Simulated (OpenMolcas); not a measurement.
**C5H10O2 (valeric acid), step by step**

Aim: a single-point energy (HF/ANO-R1), then the vertical excitations (CASSCF(6,6)/ANO-R1), then the excited states (CASPT2(6,6)/ANO-R1) of C5H10O2 (valeric acid). 

The calculation is run with OpenMolcas 26.06.

**1. The structure to begin with**

C5H10O2 has 17 atoms, charge 0, and is taken as a singlet. SMILES: `CCCCC(=O)O`. The shape is that of a GFN2-xTB optimisation. This is one conformer, not always the lowest.

Bond lengths: C1–C2 1.523 Å, C2–C3 1.527 Å, C3–C4 1.527 Å, C4–C5 1.507 Å, C5–O6 1.201 Å, C5–O7 1.342 Å, C1–H8 1.087 Å, C1–H9 1.087 Å, C1–H10 1.088 Å, C2–H11 1.091 Å, C2–H12 1.093 Å, C3–H13 1.092 Å, C3–H14 1.091 Å, C4–H15 1.091 Å, C4–H16 1.094 Å, O7–H17 0.970 Å. Some angles: C1–C2–C3 111.6°, C2–C3–C4 112.0°, C3–C4–C5 112.2°, C4–C5–O6 126.2°, C4–C5–O7 111.5°, O6–C5–O7 122.3°, C1–C2–H11 109.4°, C1–C2–H12 109.4°, C3–C2–H11 109.1°, C3–C2–H12 109.4°.

**2. A single-point energy at HF/ANO-R1 (sfX2C, RICD fitting) (run 1)**

step1.inp

```
&GATEWAY
Coord
17
bohr
C     -2.71247508    -1.34195121     3.61752162
C     -1.48003350     0.23011195     1.54460544
C     -0.51247483    -1.42693220    -0.61075948
C      0.66476786     0.13859251    -2.73021961
C      3.13386511     1.32564288    -1.94972493
O      4.57011366     0.52823514    -0.38399235
O      3.61071860     3.43472841    -3.27451743
H     -1.36326732    -2.67910252     4.40117214
H     -3.38550104    -0.13347136     5.13682363
H     -4.31156133    -2.39702310     2.87056957
H      0.09962636     1.29217583     2.33868726
H     -2.85061406     1.58704869     0.80534458
H     -2.07357758    -2.53622033    -1.37868749
H      0.90990313    -2.72925585     0.11935510
H     -0.60783041     1.63051239    -3.36575341
H      1.07990289    -1.06967947    -4.35494944
H      5.22845645     4.14662604    -2.78549410
Basis=ANO-R1
Group=NoSym
RICD
&SEWARD
&SCF
PrOrbitals=1 1
```

Run with:

```console
$ export MOLCAS_MEM=1860
$ pymolcas step1.inp > step1.log
```

Output, shortened:

```text
--- Start Module: gateway ---
[...]
--- Stop Module: gateway /rc=_RC_ALL_IS_WELL_ ---
--- Start Module: seward ---
[...]
      Basis functions          148
--- Stop Module: seward /rc=_RC_ALL_IS_WELL_ ---
[...]
--- Start Module: scf ---
[...]
       Convergence after  12 Iterations
[...]
::    Total SCF energy                               -345.2085026757
[...]
      Total spin, S                                     0.0000000000
[...]
      Total electronic charge=   56.000000
      Total            charge=   -0.000000
[...]
      Dipole Moment (debye):
      Origin of the operator (angstrom)=    0.5840    0.2467   -0.2916
                   X= -1.1059E+00               Y=  6.0908E-01               Z= -1.1485E+00           Total=  1.7068E+00
      Quadrupole Moment (debye*angstrom):
[...]
--- Stop Module: scf /rc=_RC_ALL_IS_WELL_ ---
[...]
```

It took 15 s on 1 thread of Arm Neoverse V2, shared host; peak memory 0.11 GiB.

**3. The excited states at CASSCF(6,6)/ANO-R1 (sfX2C, RICD fitting, 3 states averaged) (run 2)**

step2.input

```
* C5H10O2 CASSCF
>>> EXPORT MOLCAS_PRINT=2
&GATEWAY
Coord
17
bohr
C     -2.71247508    -1.34195121     3.61752162
C     -1.48003350     0.23011195     1.54460544
C     -0.51247483    -1.42693220    -0.61075948
C      0.66476786     0.13859251    -2.73021961
C      3.13386511     1.32564288    -1.94972493
O      4.57011366     0.52823514    -0.38399235
O      3.61071860     3.43472841    -3.27451743
H     -1.36326732    -2.67910252     4.40117214
H     -3.38550104    -0.13347136     5.13682363
H     -4.31156133    -2.39702310     2.87056957
H      0.09962636     1.29217583     2.33868726
H     -2.85061406     1.58704869     0.80534458
H     -2.07357758    -2.53622033    -1.37868749
H      0.90990313    -2.72925585     0.11935510
H     -0.60783041     1.63051239    -3.36575341
H      1.07990289    -1.06967947    -4.35494944
H      5.22845645     4.14662604    -2.78549410
Basis
ANO-R1
Group
NoSym
RICD
&SEWARD
&RASSCF
FileOrb
$CurrDir/step1.ScfOrb
Spin
1
Nactel
6 0 0
Inactive
25
Ras2
6
CIRoot
3 3 1
OrbListing
Nothing
OrbAppear
Compact
```

Run with:

```console
$ export MOLCAS_MEM=1860
$ pymolcas step2.input > step2.log
```

Output, shortened:

```text
--- Start Module: gateway ---
[...]
--- Stop Module: gateway /rc=_RC_ALL_IS_WELL_ ---
--- Start Module: seward ---
[...]
      Basis functions          148
--- Stop Module: seward /rc=_RC_ALL_IS_WELL_ ---
[...]
--- Start Module: rasscf ---
[...]
      Number of active orbitals                  6
[...]
      Spin quantum number                      0.0
[...]
      Active orbitals                            6
[...]
      Number of CSFs                           175
[...]
      Number of root(s) required                 3
[...]
      Convergence after 50 iterations
[...]
      printout of CI-coefficients larger than  0.05 for root  1
      energy=    -345.242286
      conf/sym  111111     Coeff  Weight
             1  222000  -0.95080 0.90402
             2  22ud00  -0.06000 0.00360
            10  u2200d  -0.23763 0.05647
            31  202020   0.07470 0.00558
            46  022002   0.14393 0.02072
[...]
      Natural orbitals and occupation numbers for root  1
      sym 1:   1.935928   1.983850   1.992804   0.001301   0.021703   0.064414
      Natural orbitals and occupation numbers for root  2
      sym 1:   1.998208   1.977978   1.002284   0.000377   0.020083   1.001069
      Natural orbitals and occupation numbers for root  3
      sym 1:   1.951335   1.976082   1.075614   0.927534   0.020386   0.049050
      ************************************************************************************************************************
      *                                                    Final results                                                     *
[...]
::    RASSCF root number  1 Total energy:   -345.24228648
::    RASSCF root number  2 Total energy:   -345.02861560
::    RASSCF root number  3 Total energy:   -344.94568606
[...]
      Total electronic charge=   56.000000
      Total            charge=   -0.000000
[...]
      Dipole Moment (debye):
      Origin of the operator (angstrom)=    0.5840    0.2467   -0.2916
                   X= -4.7290E+00               Y= -5.5735E+00               Z=  1.5909E+00           Total=  7.4805E+00
      Quadrupole Moment (debye*angstrom):
[...]
--- Stop Module: rasscf /rc=_RC_ALL_IS_WELL_ ---
[...]
```

Run time: 52 s. Hardware: 1 thread of Arm Neoverse V2, shared host; peak memory 0.11 GiB.

The roots found:

| excited state | energy (eV) |
| --- | --- |
| 1 | 5.814 |
| 2 | 8.071 |

**4. The vertical excitations at CASPT2(6,6)/ANO-R1 (sfX2C, RICD fitting, ipea shift 0.25 Eh, pt2 variant MS, 3 states averaged) (run 3)**

step3.input

```
&GATEWAY
 COORD
 17
 bohr
 C     -2.71247508    -1.34195121     3.61752162
 C     -1.48003350     0.23011195     1.54460544
 C     -0.51247483    -1.42693220    -0.61075948
 C      0.66476786     0.13859251    -2.73021961
 C      3.13386511     1.32564288    -1.94972493
 O      4.57011366     0.52823514    -0.38399235
 O      3.61071860     3.43472841    -3.27451743
 H     -1.36326732    -2.67910252     4.40117214
 H     -3.38550104    -0.13347136     5.13682363
 H     -4.31156133    -2.39702310     2.87056957
 H      0.09962636     1.29217583     2.33868726
 H     -2.85061406     1.58704869     0.80534458
 H     -2.07357758    -2.53622033    -1.37868749
 H      0.90990313    -2.72925585     0.11935510
 H     -0.60783041     1.63051239    -3.36575341
 H      1.07990289    -1.06967947    -4.35494944
 H      5.22845645     4.14662604    -2.78549410
 BASIS=ANO-R1
 GROUP=NoSym
 RICD

&SEWARD

&RASSCF
 FILEORB=$CurrDir/step2.RasOrb
 SPIN=1
 NACTEL=6 0 0
 INACTIVE=25
 RAS2=6
 CIROOT=3 3 1
 ORBLISTING=Nothing
 ORBAPPEAR=Compact

&CASPT2
 MULTISTATE=all
 IMAGINARY=0.2

&RASSI
 NROFJOBIPHS=1 all
 IPHNAMES
 JOBMIX
 EJOB
```

Run with:

```console
$ export MOLCAS_MEM=1860
$ pymolcas step3.input > step3.log
```

Output, shortened:

```text
--- Start Module: gateway ---
[...]
      Basis functions          148
[...]
      Number of active orbitals                  6
[...]
      Spin quantum number                      0.0
[...]
      Active orbitals                            6
[...]
      Number of CSFs                           175
[...]
      Number of root(s) required                 3
[...]
      Convergence after  4 iterations
[...]
      printout of CI-coefficients larger than  0.05 for root  1
      energy=    -345.242287
      conf/sym  111111     Coeff  Weight
             1  222000  -0.95080 0.90402
             2  22ud00  -0.06000 0.00360
            10  u2200d  -0.23763 0.05647
            31  202020   0.07470 0.00558
            46  022002   0.14393 0.02072
[...]
      Natural orbitals and occupation numbers for root  1
      sym 1:   1.935929   1.983850   1.992803   0.001301   0.021703   0.064414
      Natural orbitals and occupation numbers for root  2
      sym 1:   1.998208   1.977978   1.002284   0.000377   0.020083   1.001069
      Natural orbitals and occupation numbers for root  3
      sym 1:   1.951334   1.976082   1.075617   0.927531   0.020386   0.049051
      ************************************************************************************************************************
      *                                                    Final results                                                     *
[...]
::    RASSCF root number  1 Total energy:   -345.24228683
::    RASSCF root number  2 Total energy:   -345.02861560
[...]
      Dipole Moment (debye):
      Origin of the operator (angstrom)=    0.5840    0.2467   -0.2916
                   X= -4.7293E+00               Y= -5.5736E+00               Z=  1.5909E+00           Total=  7.4808E+00
      Quadrupole Moment (debye*angstrom):
[...]
--- Start Module: caspt2 ---
[...]
::    MS-CASPT2 Root  3     Total energy:   -346.00406073
[...]
::    RASSI State    1     Total energy:    -346.29972080282732
::    RASSI State    2     Total energy:    -346.07922314069845
::    RASSI State    3     Total energy:    -346.00406073145780
[...]
  SPIN-FREE ENERGIES:
  (Shifted by EMIN (a.u.) =       -346.2997208028)
 SF State       Relative EMIN(au)   Rel lowest level(eV)    D:o, cm**(-1)
     1             0.0000000000        0.0000000000              0.0000
     2             0.2204976621        6.0000470505          48393.6431
     3             0.2956600714        8.0453203996          64889.8852
[...]
```

It took 40 s on 1 thread of Arm Neoverse V2, shared host; peak memory 0.21 GiB.

The roots found:

| excited state | energy (eV) | strength |
| --- | --- | --- |
| 1 | 6.000 | 0.0012 |
| 2 | 8.045 | 0.0866 |

**5. Summary of results**

| quantity | value |
| --- | --- |
| run 1, HF/ANO-R1: total energy | -345.20850 Eh |
| run 1, HF/ANO-R1: dipole moment | 1.71 D |
| run 1, HF/ANO-R1: HOMO energy | -12.05 eV |
| run 1, HF/ANO-R1: LUMO energy | 3.41 eV |
| run 1, HF/ANO-R1: HOMO–LUMO gap | 15.46 eV |
| run 2, CASSCF(6,6)/ANO-R1: energy of the lowest of 3 roots | -345.24229 Eh |
| run 2, CASSCF(6,6)/ANO-R1: dipole moment (CASSCF density) | 1.38 D |
| run 2, CASSCF(6,6)/ANO-R1: lowest excitation energy within this active space | 5.81 eV |
| run 3, CASPT2(6,6)/ANO-R1: energy of the lowest of 3 roots | -346.29972 Eh |
| run 3, CASPT2(6,6)/ANO-R1: dipole moment (CASSCF density) | 1.38 D |
| run 3, CASPT2(6,6)/ANO-R1: lowest excitation energy within this active space | 6.00 eV |

**Reading.** Mulliken charges (run 1, HF/ANO-R1) run from -0.42 on O6 to +0.52 on C5. The orbitals (run 2, CASSCF(6,6)/ANO-R1) are averaged over several states, so each root lies above its own optimum (it can stand above Hartree-Fock), and forces and dipoles share that bias. The brightest of the 2 transitions from the ground state lies at 8.05 eV (154 nm, f = 0.087); the lowest, at 6.00 eV, has f = 0.001. The basis has no diffuse functions, so Rydberg states are missing or pushed up, and the true lowest state may lie lower.
